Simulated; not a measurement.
**Bi2Te3 (012): surface energy and levels**

Aim: for Bi2Te3, compute energy, relaxation and work function or band edges of the (012) face.

Program: an electronic-structure code. Level of theory: DFT PBE+D3(BJ), scalar-relativistic, plane waves, PAW. These are calculated values, not measurements.

1 further run of the same task is left out (set aside as unsound or not needed). Runs told in other sessions of the task aren't counted.

**1. The structure to begin with**

The structure is trigonal, space group R-3m (No. 166). Conventional cell: a = 4.388 Å, b = 4.388 Å, c = 30.305 Å, α = 90.00°, β = 90.00°, γ = 120.00°. Bi (site symmetry 3m) has 6 Te at 3.07 to 3.24 Å in its first shell of neighbours. Around Te (site symmetry -3m) lie 6 Bi at 3.24 Å. Around Te (site symmetry 3m) lie 3 Bi at 3.07 Å.

As a file:

```xyz
5
Lattice="2.1939 1.2666 10.1015 -2.1939 1.2666 10.1015 0.0000 -2.5333 10.1015" Properties=species:S:1:pos:R:3 pbc="T T T"
Bi    0.0000    0.0000   12.1252
Bi    0.0000    0.0000   18.1794
Te    0.0000    0.0000    0.0000
Te    0.0000    0.0000    6.3468
Te    0.0000    0.0000   23.9577
```

It is the result of an earlier relaxation at this level (volume 33.68 Å³/atom; gap on the mesh: 0.26 eV).

**2. The bulk's band edges**

Input file input.yaml:

```yaml
crystal:
  lattice:
    - [2.193884519, 1.2666398176, 10.1015101895]
    - [-2.193884519, 1.2666398176, 10.1015101895]
    - [0.0, -2.5332796353, 10.1015101895]
  atoms:
    - { symbol: Bi, position: [0.4001101501, 0.4001101501, 0.4001101501] }
    - { symbol: Bi, position: [0.5998898499, 0.5998898499, 0.5998898499] }
    - { symbol: Te, position: [0.0, 0.0, 0.0] }
    - { symbol: Te, position: [0.2094355351, 0.2094355351, 0.2094355351] }
    - { symbol: Te, position: [0.7905644649, 0.7905644649, 0.7905644649] }
basis:
  ecutwfc: 420
kpoints:
  mp_grid: { grid: [9, 9, 9] }
  band_path: { path: [VBM, CBM], npoints: 2 }
hamiltonian:
  xc: pbe
  dispersion: d3bj
scf:
  occupations: { method: gaussian, width: 0.02 }
output:
  forces: true
  stress: true
  eigenvalues: true
```

The run is started by

```bash
dft run input.yaml --threads 8 --pin off --max-ram 15360MiB --backend cpu --events-out ev --progress --plain --runs-dir out
```

Standard output (excerpt; [...] marks lines left out):

```text
[...]
SCF converged after 7 iterations
Free energy (F): -45736.349358 eV
[...]
E sigma→0 (E₀):  -45736.349358 eV
Fermi energy:    9.533524 eV
[...]
--- Forces (eV/Å), atoms counted from 1 ---
  atom   1  Bi     0.00000000     0.00000000    -0.00118432
  atom   2  Bi     0.00000000    -0.00000000     0.00118432
  atom   3  Te     0.00000000     0.00000000     0.00000000
  atom   4  Te     0.00000000     0.00000000    -0.00386228
  atom   5  Te     0.00000000    -0.00000000     0.00386228
[...]
--- Stress (GPa, compression-positive) ---
       -0.020694       0.000000       0.000000
        0.000000      -0.020694      -0.000000
       -0.000000      -0.000000      -0.019710
  P = ⅓ Tr σ = -0.0204 GPa (-0.204 kbar)
--- Band table (eV; the first three rows and the last of 85) ---
[...]
```

Run time: 14 s. Hardware: 8 threads of Arm Neoverse V1, shared host; peak memory 0.95 GiB.

This run fixes the bulk's energy and where its band edges lie against its mean electrostatic potential. Its energy with the smearing taken to zero: -9147.2699 eV/atom.

**3. Cutting the (012) slab**

Planes are indexed in the bulk's conventional cell (R-3m (No. 166)), a = 4.388 Å, b = 4.388 Å, c = 30.305 Å, α = 90.00°, β = 90.00°, γ = 120.00°.

The slab is a (012) slab, 10.2 Å thick as cut, with 15 Å of vacuum; its outer planes are Te (top) and Bi (bottom).

The slab as cut. Its planes from the bottom up:

```
plane  atoms per cell  height over the lowest (Å)
    1              Bi                        0.00
    2              Te                        0.74
    3              Bi                        1.47
    4              Te                        2.28
    5              Te                        2.88
    6              Bi                        3.69
    7              Te                        4.42
    8              Bi                        5.16
    9              Te                        5.97
   10              Te                        6.56
   11              Bi                        7.37
   12              Te                        8.11
   13              Bi                        8.84
   14              Te                        9.65
   15              Te                       10.25
```

**4. Single point on the unrelaxed (012) slab**

The cell repeats along c, and a dipole correction in the vacuum removes the field between the copies.

Input file input.yaml:

```yaml
crystal:
  lattice:
    - [4.3877690381, 0.0, 0.0]
    - [0.0, 10.4143177318, 0.0]
    - [0.0, 0.0, 25.2498283745]
  atoms:
    - { symbol: Bi, position: [0.0, 0.1293063991, 0.2970317219] }
    - { symbol: Te, position: [0.5, 0.9112443772, 0.3261940908] }
    - { symbol: Bi, position: [0.0, 0.6931823553, 0.3553564597] }
    - { symbol: Te, position: [0.5, 0.5023738196, 0.387337804] }
    - { symbol: Te, position: [0.0, 0.2313593119, 0.4110230111] }
    - { symbol: Bi, position: [0.5, 0.0405507762, 0.4430043554] }
    - { symbol: Te, position: [0.0, 0.8224887544, 0.4721667243] }
    - { symbol: Bi, position: [0.5, 0.6044267325, 0.5013290932] }
    - { symbol: Te, position: [0.0, 0.4136181968, 0.5333104375] }
    - { symbol: Te, position: [0.5, 0.1426036891, 0.5569956446] }
    - { symbol: Bi, position: [0.0, 0.9517951534, 0.5889769889] }
    - { symbol: Te, position: [0.5, 0.7337331316, 0.6181393578] }
    - { symbol: Bi, position: [0.0, 0.5156711097, 0.6473017267] }
    - { symbol: Te, position: [0.5, 0.324862574, 0.679283071] }
    - { symbol: Te, position: [0.0, 0.0538480663, 0.7029682781] }
basis:
  ecutwfc: 420
kpoints:
  mp_grid: { grid: [8, 4, 1] }
hamiltonian:
  xc: pbe
  dispersion: d3bj
scf:
  occupations: { method: gaussian, width: 0.05 }
output:
  forces: true
  eigenvalues: true
  write_density: true
  write_potential: true
  elf: true
  volumetric_format: npy
efield:
  axis: 3
  dipole_correction: true
  ramp_width: 0.04
```

The run is started by

```bash
dft run input.yaml --threads 8 --pin off --max-ram 15360MiB --backend cpu --events-out ev --progress --plain --runs-dir out
```

Standard output (excerpt; [...] marks lines left out):

```text
Warning: RAYON_NUM_THREADS=8 ignored (pool sized by the plan → 8); use --threads N
[...]
Pseudopotentials: kind: paw
Pseudopotential: Bi, paw, valence charge 15, recommended cutoff 420 eV (normal), Bi.paw
Pseudopotential: Te, paw, valence charge 16, recommended cutoff 420 eV (normal), Te.paw
Functional definition: PBE
[...]
Crystal: 15 atoms, lattice volume = 1153.807 Å³
Basis set: ecut = 420 eV, 22625 PW (Γ), exchange–correlation on 60×144×360 points (8 copies of the dense FFT grid, shifted against one another)
Bands: 141, of which v1, the nominal top of the filled ones, is band 117 counted from 1 (116 counted from 0)
Symmetry: 2 space group operations
Space group: Pm (ITA 6), of the structure as read, at distance tolerance 1.0e-4 Å
k-points: 15 of 32 (time reversal used)
[...]
SCF iter   1: F=—  HF=-137204.260331 eV  |F-HF|=—  |Δ(HF+E_count)|=         —  Δρ=2.44e-3  dr2=1.43e0  ethr=1.77e-3  p=-0.276 e·Å  D=-4.33e-2 V/Å  ΔV_dip=1.09 eV  dr2_dipole=8.33e-1  V_vac-E_F(+/−)=5.04/3.95 eV  ⟨swp⟩=7.1  Hψ=8893  notcnv=0  defer=109
[...]
WARN: The output density's exchange-correlation potential varies sharply where the density is thin. Do not read a vacuum level from v_tot or v_xc, or from such a field of the output density. On a cell that repeats whose density bears no net charge and no dipole along the vacuum's axis use [...]
SCF converged after 12 iterations
Free energy (F): -137204.222775 eV
[...]
E sigma→0 (E₀):  -137204.213964 eV
Entropy (-TS):   -0.017622 eV (-1.175 meV/atom)
Fermi energy:    1.648132 eV
Dipole field:    D = -0.052955 V/Å  (p = -0.337661 e·Å, saw-weighted, corrected)
Work function:   Φ+ = 5.0878 eV   Φ− = 3.7507 eV
Levels:          The Fermi level and band energies are counted from a zero that moves with the ramp; work functions are not
[...]
--- Forces (eV/Å), atoms counted from 1 ---
  atom   1  Bi     0.00000000    -0.24931305     0.95646475
  atom   2  Te     0.00000000     0.48652625    -0.46030535
  atom   3  Bi     0.00000000     0.30652024     0.83742924
  atom   4  Te     0.00000000    -0.08757649    -0.31906464
  atom   5  Te     0.00000000    -0.01563431    -0.69234346
  atom   6  Bi     0.00000000    -0.08680622     0.32435179
  atom   7  Te     0.00000000    -0.27283438    -0.84382399
  atom   8  Bi     0.00000000     0.13132546     0.69652476
[...]
--- Band table (eV; the first three rows and the last of 15) ---
[...]
```

Run time: 62 s. Hardware: 8 threads of Arm Neoverse V1, shared host; peak memory 6.1 GiB.

Read from this run: work function 5.09 eV (top face), 3.75 eV (bottom face); dipole along +c -0.338 e·Å per cell.

Density in a lattice plane of the grid's cell (edges 10.41 and 25.25 Å, at 0.000 of the third edge), which holds Bi and Te.

Ten even steps from ' ' (0.00 e/Å³) to '@' (8.40 e/Å³):
```
                    
                    
                    
                    
                    
++%%                
          %%..      
==                ==
        @@          
        ..      ::  
                ==  
    @@..            
              %%    
  ##::              
                    
                    
                    
                    
                    
                    
```
Columns run along the first of these edges and rows up along the second, over one cell in 10 and 20 even steps from the bottom left corner. Atoms in the plane (fractional): Bi at (0.13, 0.30), Bi at (0.69, 0.36), Te at (0.23, 0.41), Te at (0.82, 0.47), Te at (0.41, 0.53), Bi at (0.95, 0.59), Bi at (0.52, 0.65), Te at (0.05, 0.70).

ELF in the same plane.

Values, 12 rows by 6 columns:
```
0.00 0.00 0.00 0.00 0.00 0.00
0.02 0.00 0.00 0.00 0.00 0.00
0.75 0.56 0.01 0.02 0.00 0.22
0.53 0.64 0.10 0.22 0.26 0.04
0.22 0.05 0.56 0.56 0.04 0.39
0.10 0.03 0.65 0.58 0.26 0.36
0.05 0.31 0.63 0.04 0.28 0.60
0.26 0.38 0.10 0.07 0.32 0.24
0.25 0.54 0.19 0.00 0.05 0.01
0.00 0.01 0.00 0.00 0.00 0.00
0.00 0.00 0.00 0.00 0.00 0.00
0.00 0.00 0.00 0.00 0.00 0.00
```
Columns run along the first of these edges and rows up along the second, over one cell in 6 and 12 even steps from the bottom left corner. Atoms in the plane (fractional): Bi at (0.13, 0.30), Bi at (0.69, 0.36), Te at (0.23, 0.41), Te at (0.82, 0.47), Te at (0.41, 0.53), Bi at (0.95, 0.59), Bi at (0.52, 0.65), Te at (0.05, 0.70).

Both are smooth fields of the valence electrons: close to the nuclei they are not physical.

Outside the cores ELF peaks at 0.84 beside Te, off the lines to its neighbours, 1.5 Å from Te; 0.69 on the Te–Bi line, 1.2 Å from Te; 0.60 beside Bi, off the lines to its neighbours, 1.5 Å from Bi.

(Continued in part 2 of 2.)
